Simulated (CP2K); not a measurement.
# C2H4SiZn (SMILES C=[C]1[SiH2][Zn]1), step by step

Aim: a geometry optimisation (PM6), then a geometry optimisation, then a band of images between two shapes (PM6) of C2H4SiZn. 

The calculation is run with CP2K 2026.2.

4 further runs of the same task are left out: 2 that didn't finish, 2 set aside as unsound or not needed.

## (1) The structure to begin with

C2H4SiZn: 8 atoms, total charge 0, spin state singlet. As SMILES, `C=[C]1[SiH2][Zn]1`. The shape comes from a force field and isn't a relaxed structure. The run starts from this shape.

Bond lengths: C1–C2 1.264 Å, C2–Si3 1.823 Å, C2–Zn4 1.991 Å, Si3–Zn4 2.208 Å, C1–H5 1.130 Å, C1–H6 1.103 Å, Si3–H7 1.496 Å, Si3–H8 1.415 Å. Some angles: C1–C2–Si3 149.0°, C1–C2–Zn4 140.4°, Si3–C2–Zn4 70.6°, C2–Si3–Zn4 58.3°, C2–Zn4–Si3 51.2°, C2–C1–H5 121.4°, C2–C1–H6 124.4°, C2–Si3–H7 109.7°, C2–Si3–H8 111.7°, Zn4–Si3–H7 122.1°.

## (2) A geometry optimisation at PM6 (run 1)

File molecule.xyz:

```xyz
8

C     -0.896600     1.180400    -0.050400
C      0.056800     0.367200    -0.214300
Si     0.789700    -1.269600     0.114900
Zn     1.844100     0.254900    -1.085000
H     -0.900300     2.193500    -0.551600
H     -1.808300     0.963700     0.531500
H      1.027400    -1.431000     1.583300
H     -0.020700    -2.316200    -0.384300
```

File calc.inp:

```
&GLOBAL
 PROJECT calc
 RUN_TYPE GEO_OPT
 PRINT_LEVEL LOW
&END GLOBAL

&MOTION
 &GEO_OPT
  OPTIMIZER LBFGS
  MAX_ITER 100
  MAX_FORCE 4.5E-04
  RMS_FORCE 3.0E-04
 &END GEO_OPT
 &PRINT
  &TRAJECTORY
   &EACH
    GEO_OPT 1
   &END EACH
  &END TRAJECTORY
  &FORCES ON
   &EACH
    GEO_OPT 1
   &END EACH
  &END FORCES
  &RESTART OFF
  &END RESTART
  &RESTART_HISTORY OFF
  &END RESTART_HISTORY
 &END PRINT
&END MOTION

&FORCE_EVAL
 METHOD Quickstep
 &DFT
  &QS
   METHOD PM6
   EPS_DEFAULT 1.0E-10
   &SE
    &COULOMB
     CUTOFF [angstrom] 50
     RC_RANGE [angstrom] 0
    &END COULOMB
    &EXCHANGE
     CUTOFF [angstrom] 50
     RC_RANGE [angstrom] 0
    &END EXCHANGE
   &END SE
  &END QS
  &POISSON
   PERIODIC NONE
   POISSON_SOLVER ANALYTIC
  &END POISSON
  &SCF
   SCF_GUESS ATOMIC
   EPS_SCF 1.0E-07
   MAX_SCF 100
   ADDED_MOS 8
   &DIAGONALIZATION
    ALGORITHM STANDARD
   &END DIAGONALIZATION
   &MIXING
    METHOD DIRECT_P_MIXING
    ALPHA 0.4
   &END MIXING
   &SMEAR ON
    METHOD FERMI_DIRAC
    ELECTRONIC_TEMPERATURE [K] 300
   &END SMEAR
  &END SCF
  &PRINT
   &MOMENTS
    PERIODIC F
    REFERENCE COM
    MAX_MOMENT 1
   &END MOMENTS
   &MULLIKEN OFF
   &END MULLIKEN
   &HIRSHFELD OFF
   &END HIRSHFELD
  &END PRINT
 &END DFT
 &SUBSYS
  &CELL
   ABC 15.7 16.5 14.7
   PERIODIC NONE
  &END CELL
  &TOPOLOGY
   COORD_FILE_NAME molecule.xyz
   COORD_FILE_FORMAT XYZ
   &CENTER_COORDINATES
   &END CENTER_COORDINATES
  &END TOPOLOGY
 &END SUBSYS
&END FORCE_EVAL
```

Started as:

```console
$ OMP_NUM_THREADS=1 cp2k.psmp -i calc.inp -o calc.out
```

The log of the run, shortened:

```text
CP2K| version string:                                       CP2K version 2026.2
[...]
 GLOBAL| Method name                                                        CP2K
[...]
 GLOBAL| Run type                                                        GEO_OPT
[...]
                             - Atoms:                                          8
[...]
                             - Spherical basis functions:                     25
[...]
 Number of electrons:                                                         18
[...]
     1 P_Mix/Diag. 0.40E+00    0.0     0.94280154        -9.5373058987 -9.54E+00
[...]
  *** SCF run converged in    25 steps ***
[...]
 ENERGY| Total FORCE_EVAL ( QS ) energy [hartree]            -14.568610503324841
[...]
 OPT| Step number                                                              1
[...]
 OPT| Total energy [hartree]                                      -14.5903403821
[...]
 OPT| Step number                                                             42
[...]
    21 DIIS/Diag.  0.30E-07    0.0     0.00000006       -14.6276747454 -2.84E-14
  *** SCF run converged in    21 steps ***
  Core-core repulsion energy [eV]:                            736.14482082765414
  Core Hamiltonian energy [eV]:                              -617.17216543787663
  Two-electron integral energy [eV]:                        -1034.02385562914060
  Electronic energy [eV]:                                   -1134.18409325244670
  Electronic entropic energy:                                  -0.00000000000000
  Fermi energy:                                                -0.10202398248809
  Total energy [eV]:                                         -398.03927242479273
  Atomic reference energy [eV]:                               401.10386130112568
  Heat of formation [kcal/mol]:                                70.67110396703910
[...]
 ENERGY| Total FORCE_EVAL ( QS ) energy [hartree]            -14.627674745358068
[...]
```

It took 2.9 s on 1 thread of Arm Neoverse N1, shared host; peak memory 0.14 GiB.

Step by step:

```csv
step,energy from the first frame kept (eV),largest force (eV/Å)
1,0.0000,4.2264
3,-0.5257,1.1788
5,-0.6047,0.2915
7,-0.6444,0.3525
9,-0.6566,0.1793
11,-0.6609,0.1754
13,-0.6812,0.2915
15,-0.7844,0.8784
17,-0.8275,0.8847
19,-0.8716,0.8180
21,-0.9227,0.3065
23,-0.9371,0.4545
25,-0.9533,1.1248
27,-0.9658,0.2475
29,-0.9872,0.5806
31,-1.0081,0.3265
33,-1.0116,0.1772
35,-1.0137,0.0899
37,-1.0151,0.1537
39,-1.0155,0.0483
41,-1.0158,0.0828
43,-1.0159,0.0194
44,-1.0159,0.0194
```

After the run. Bond lengths: C1–C2 1.308 Å, C2–Si3 1.657 Å, Si3–Zn4 2.677 Å, C1–H5 1.086 Å, C1–H6 1.086 Å, Si3–H7 1.471 Å, Si3–H8 1.471 Å. Angles: C1–C2–Si3 177.9°, C2–Si3–Zn4 104.5°, C2–C1–H5 123.7°, C2–C1–H6 123.7°, C2–Si3–H7 119.7°, C2–Si3–H8 120.0°, Zn4–Si3–H7 98.9°, Zn4–Si3–H8 98.5°, H5–C1–H6 112.6°, H7–Si3–H8 110.0°.

(Continued in part 2 of 3.)
